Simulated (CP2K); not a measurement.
# UOPBE-D3(BJ)/TZV2P-MOLOPT-PBE0-GTH (core potential, ngrids 4, three body dispersion yes) run of BHBr (SMILES [BH]Br)

What is the vertical ionisation energy of BHBr at UOPBE-D3(BJ)/TZV2P-MOLOPT-PBE0-GTH (core potential, ngrids 4, three body dispersion yes)? 

The results are computed with CP2K 2026.2.

1 further run of the same task is left out (it didn't finish).

## (1) The system as given

The species is BHBr (3 atoms), meant as a doublet with charge 0. SMILES: `[BH]Br`. Geometry: relaxed at PBE0-D4/def2-TZVP.

Bond lengths: B1–Br2 1.867 Å, B1–H3 1.192 Å. Angles: Br2–B1–H3 123.5°.

## (2) A single-point energy at UOPBE-D3(BJ)/TZV2P-MOLOPT-PBE0-GTH (core potential, ngrids 4, three body dispersion yes)

Contents of molecule.pdb:

```
HETATM    1 B    MOL A   1      -0.094  -0.523  -0.116  1.00  0.00           B
HETATM    2 Br   MOL A   1       1.181   0.563   0.710  1.00  0.00          BR
HETATM    3 H    MOL A   1      -1.097  -0.105  -0.607  1.00  0.00           H
END
```

Contents of run.inp:

```
&GLOBAL
    PROJECT run
    RUN_TYPE ENERGY
    PRINT_LEVEL MEDIUM
&END GLOBAL

&FORCE_EVAL
    METHOD QS
    &DFT
        BASIS_SET_FILE_NAME BASIS_MOLOPT_UZH
        POTENTIAL_FILE_NAME POTENTIAL_UZH
        CHARGE 0
        MULTIPLICITY 2
        LSD T
        # Quickstep
        &QS
            METHOD GPW
            EPS_DEFAULT 1.0E-10
        &END QS
        &MGRID
            CUTOFF 320
            REL_CUTOFF 40
            NGRIDS 4
        &END MGRID
        &POISSON
            PERIODIC NONE
            POISSON_SOLVER MULTIPOLE
        &END POISSON
        &SCF
            SCF_GUESS ATOMIC
            EPS_SCF 1.0E-06
            MAX_SCF 40
            &OT ON
                MINIMIZER DIIS
                PRECONDITIONER FULL_SINGLE_INVERSE
            &END OT
            &OUTER_SCF
                EPS_SCF 1.0E-06
                MAX_SCF 10
            &END OUTER_SCF
        &END SCF
        # functional
        &XC
            &XC_FUNCTIONAL
                &GGA_X_OPTX
                &END GGA_X_OPTX
                &GGA_C_PBE
                &END GGA_C_PBE
            &END XC_FUNCTIONAL
            &VDW_POTENTIAL
                POTENTIAL_TYPE PAIR_POTENTIAL
                &PAIR_POTENTIAL
                    TYPE DFTD3(BJ)
                    PARAMETER_FILE_NAME dftd3.dat
                    REFERENCE_FUNCTIONAL OPBE
                    R_CUTOFF 15
                    CALCULATE_C9_TERM T
                &END PAIR_POTENTIAL
            &END VDW_POTENTIAL
        &END XC
        # extra output
        &PRINT
            &MOMENTS
                PERIODIC F
                REFERENCE COM
                MAX_MOMENT 1
            &END MOMENTS
            &MO_CUBES
                NLUMO 1
                NHOMO -1
                WRITE_CUBE F
            &END MO_CUBES
            &HIRSHFELD OFF
            &END HIRSHFELD
        &END PRINT
    &END DFT
    &SUBSYS
        &CELL
            ABC [angstrom] 9.3 8.1 8.3
            PERIODIC NONE
        &END CELL
        &TOPOLOGY
            COORD_FILE_NAME molecule.pdb
            COORD_FILE_FORMAT PDB
            CONN_FILE_FORMAT OFF
            &CENTER_COORDINATES
            &END CENTER_COORDINATES
        &END TOPOLOGY
        &KIND B
            BASIS_SET TZV2P-MOLOPT-PBE0-GTH-q3
            POTENTIAL GTH-PBE0-q3
        &END KIND
        &KIND Br
            BASIS_SET TZV2P-MOLOPT-PBE0-GTH-q7
            POTENTIAL GTH-PBE0-q7
        &END KIND
        &KIND H
            BASIS_SET TZV2P-MOLOPT-PBE0-GTH-q1
            POTENTIAL GTH-PBE0-q1
        &END KIND
    &END SUBSYS
&END FORCE_EVAL
```

Launch:

```bash
$ OMP_NUM_THREADS=1 cp2k.psmp run.inp > run.out
```

The program printed, shortened:

```text
CP2K| version string:                                       CP2K version 2026.2
[...]
 GLOBAL| Method name                                                        CP2K
[...]
 GLOBAL| Run type                                                         ENERGY
[...]
 DFT| Spin unrestricted (spin-polarized) Kohn-Sham calculation               UKS
 DFT| Multiplicity                                                             2
[...]
 DFT| Charge                                                                   0
[...]
 FUNCTIONAL| GGA_X_OPTX:
[...]
 FUNCTIONAL| GGA_C_PBE:
[...]
 QS| Method:                                                                 GPW
[...]
 QS| Density cutoff [a.u.]:                                                160.0
[...]
 QS| Relative density cutoff [a.u.]:                                        20.0
[...]
                             - Atoms:                                          3
[...]
                             - Spherical basis functions:                     72
[...]
 Number of electrons:                                                          6
[...]
     1 OT DIIS     0.80E-01    1.1     0.10996742       -15.5272702218 -1.55E+01
[...]
    31 OT DIIS     0.80E-01    1.3     0.00000045       -16.9017414121 -1.99E-10
  *** SCF run converged in    31 steps ***
[...]
  Overlap energy of the core charge distribution:               0.00000081334895
  Self energy of the core charge distribution:                -36.00039196920319
  Core Hamiltonian energy:                                      8.72070561312306
  Hartree energy:                                              14.44083918346556
  Exchange-correlation energy:                                 -4.05567147573841
  Dispersion energy:                                           -0.00722357714415
  Total energy:                                               -16.90174141214817
[...]
                     Mulliken Population Analysis
 #  Atom  Element  Kind  Atomic population (alpha,beta) Net charge  Spin moment
       1     B        1         1.943327     1.039955     0.016718     0.903372
       2     BR       2         3.549039     3.495812    -0.044850     0.053227
       3     H        3         0.507634     0.464234     0.028132     0.043400
 # Total charge and spin        6.000000     5.000000    -0.000000     1.000000
[...]
  Dipole moment [Debye]
    X= -0.1385846E+00 Y=  0.5773008E+00 Z= -0.5547608E-02  Total=      0.5937278
[...]
 HOMO - LUMO gap [eV] :    5.500376
 ENERGY| Total FORCE_EVAL ( QS ) energy [hartree]            -16.901741412148169
[...]
```

Wall time 2.2 min (1 thread of Arm Neoverse V1, shared host); peak memory 0.55 GiB.

## (3) The singlet cation at the same level

molecule.pdb is that of step 2.

Contents of qs.inp:

```
&GLOBAL
  PROJECT qs
  RUN_TYPE ENERGY
  PRINT_LEVEL MEDIUM
&END
&FORCE_EVAL
  METHOD QUICKSTEP
  &DFT
    BASIS_SET_FILE_NAME BASIS_MOLOPT_UZH
    POTENTIAL_FILE_NAME POTENTIAL_UZH
    CHARGE 1
    MULTIPLICITY 1
    &QS
      METHOD GPW
      EPS_DEFAULT 1.0E-10
    &END
    &MGRID
      CUTOFF 320
      REL_CUTOFF 40
      NGRIDS 4
    &END
    &POISSON
      PERIODIC NONE
      POISSON_SOLVER MULTIPOLE
    &END
    &SCF
      SCF_GUESS ATOMIC
      EPS_SCF 1.0E-06
      MAX_SCF 40
      &OT ON
        MINIMIZER DIIS
        PRECONDITIONER FULL_SINGLE_INVERSE
      &END
      &OUTER_SCF
        EPS_SCF 1.0E-06
        MAX_SCF 8
      &END
    &END
    &XC
      &XC_FUNCTIONAL
        &GGA_X_OPTX
        &END
        &GGA_C_PBE
        &END
      &END
      &VDW_POTENTIAL
        POTENTIAL_TYPE PAIR_POTENTIAL
        &PAIR_POTENTIAL
          TYPE DFTD3(BJ)
          PARAMETER_FILE_NAME dftd3.dat
          REFERENCE_FUNCTIONAL OPBE
          R_CUTOFF 15
          CALCULATE_C9_TERM T
        &END
      &END
    &END
    &PRINT
      &MOMENTS
        PERIODIC F
        REFERENCE COM
        MAX_MOMENT 1
      &END
      &MO_CUBES
        NLUMO 1
        NHOMO -1
        WRITE_CUBE F
      &END
      &HIRSHFELD OFF
      &END
    &END
  &END
  &SUBSYS
    &CELL
      ABC [angstrom] 9.3 8.1 8.3
      PERIODIC NONE
    &END
    &TOPOLOGY
      COORD_FILE_NAME molecule.pdb
      COORD_FILE_FORMAT PDB
      CONN_FILE_FORMAT OFF
      &CENTER_COORDINATES
      &END
    &END
    &KIND B
      BASIS_SET TZV2P-MOLOPT-PBE0-GTH-q3
      POTENTIAL GTH-PBE0-q3
    &END
    &KIND Br
      BASIS_SET TZV2P-MOLOPT-PBE0-GTH-q7
      POTENTIAL GTH-PBE0-q7
    &END
    &KIND H
      BASIS_SET TZV2P-MOLOPT-PBE0-GTH-q1
      POTENTIAL GTH-PBE0-q1
    &END
  &END
&END
```

Launch:

```bash
$ OMP_NUM_THREADS=1 cp2k.psmp -i qs.inp -o qs.out
```

The program printed, shortened:

```text
CP2K| version string:                                       CP2K version 2026.2
[...]
 GLOBAL| Method name                                                        CP2K
[...]
 GLOBAL| Run type                                                         ENERGY
[...]
 DFT| Spin restricted Kohn-Sham (RKS) calculation                            RKS
 DFT| Multiplicity                                                             1
[...]
 DFT| Charge                                                                   1
[...]
 FUNCTIONAL| GGA_X_OPTX:
[...]
 FUNCTIONAL| GGA_C_PBE:
[...]
 QS| Method:                                                                 GPW
[...]
 QS| Density cutoff [a.u.]:                                                160.0
[...]
 QS| Relative density cutoff [a.u.]:                                        20.0
[...]
                             - Atoms:                                          3
[...]
                             - Spherical basis functions:                     72
[...]
 Number of electrons:                                                         10
[...]
     1 OT DIIS     0.80E-01    0.6     0.23454470       -15.3829778934 -1.54E+01
[...]
    30 OT DIIS     0.80E-01    0.6     0.00000062       -16.5869325066 -1.08E-10
  *** SCF run converged in    30 steps ***
[...]
  Overlap energy of the core charge distribution:               0.00000081334895
  Self energy of the core charge distribution:                -36.00039196920319
  Core Hamiltonian energy:                                      8.28560166938840
  Hartree energy:                                              14.85702459010245
  Exchange-correlation energy:                                 -3.72194403312517
  Dispersion energy:                                           -0.00722357714415
  Total energy:                                               -16.58693250663271
[...]
                     Mulliken Population Analysis
 #  Atom  Element  Kind  Atomic population                           Net charge
       1     B        1          2.586043                              0.413957
       2     BR       2          6.575755                              0.424245
       3     H        3          0.838201                              0.161799
 # Total charge                             10.000000                  1.000000
[...]
 HOMO - LUMO gap [eV] :    3.438996
 ENERGY| Total FORCE_EVAL ( QS ) energy [hartree]            -16.586932506632710
[...]
```

Wall time 20 s (1 thread of Arm Neoverse V1, shared host); peak memory 0.45 GiB.

## (4) Results

Level: UOPBE-D3(BJ)/TZV2P-MOLOPT-PBE0-GTH (core potential, ngrids 4, three body dispersion yes).

```
                                          quantity          value
                        doublet BHBr: total energy   -16.90174 Eh
                       doublet BHBr: dipole moment         0.59 D
  doublet BHBr: HOMO energy (highest over α and β)       -4.85 eV
   doublet BHBr: LUMO energy (lowest over α and β)       -3.12 eV
                   doublet BHBr: dispersion energy  -18.97 kJ/mol
                                doublet BHBr: ⟨S²⟩          0.755
                      singlet cation: total energy   -16.58693 Eh
                       singlet cation: HOMO energy      -15.40 eV
                       singlet cation: LUMO energy      -11.96 eV
                     singlet cation: HOMO–LUMO gap        3.44 eV
                 singlet cation: dispersion energy  -18.97 kJ/mol
vertical ionisation energy (to the singlet cation)       8.566 eV
```

**Reading.** Removing an electron at fixed nuclei costs 8.57 eV (827 kJ/mol). Only the singlet of the ionised species was computed; a triplet could lie lower.
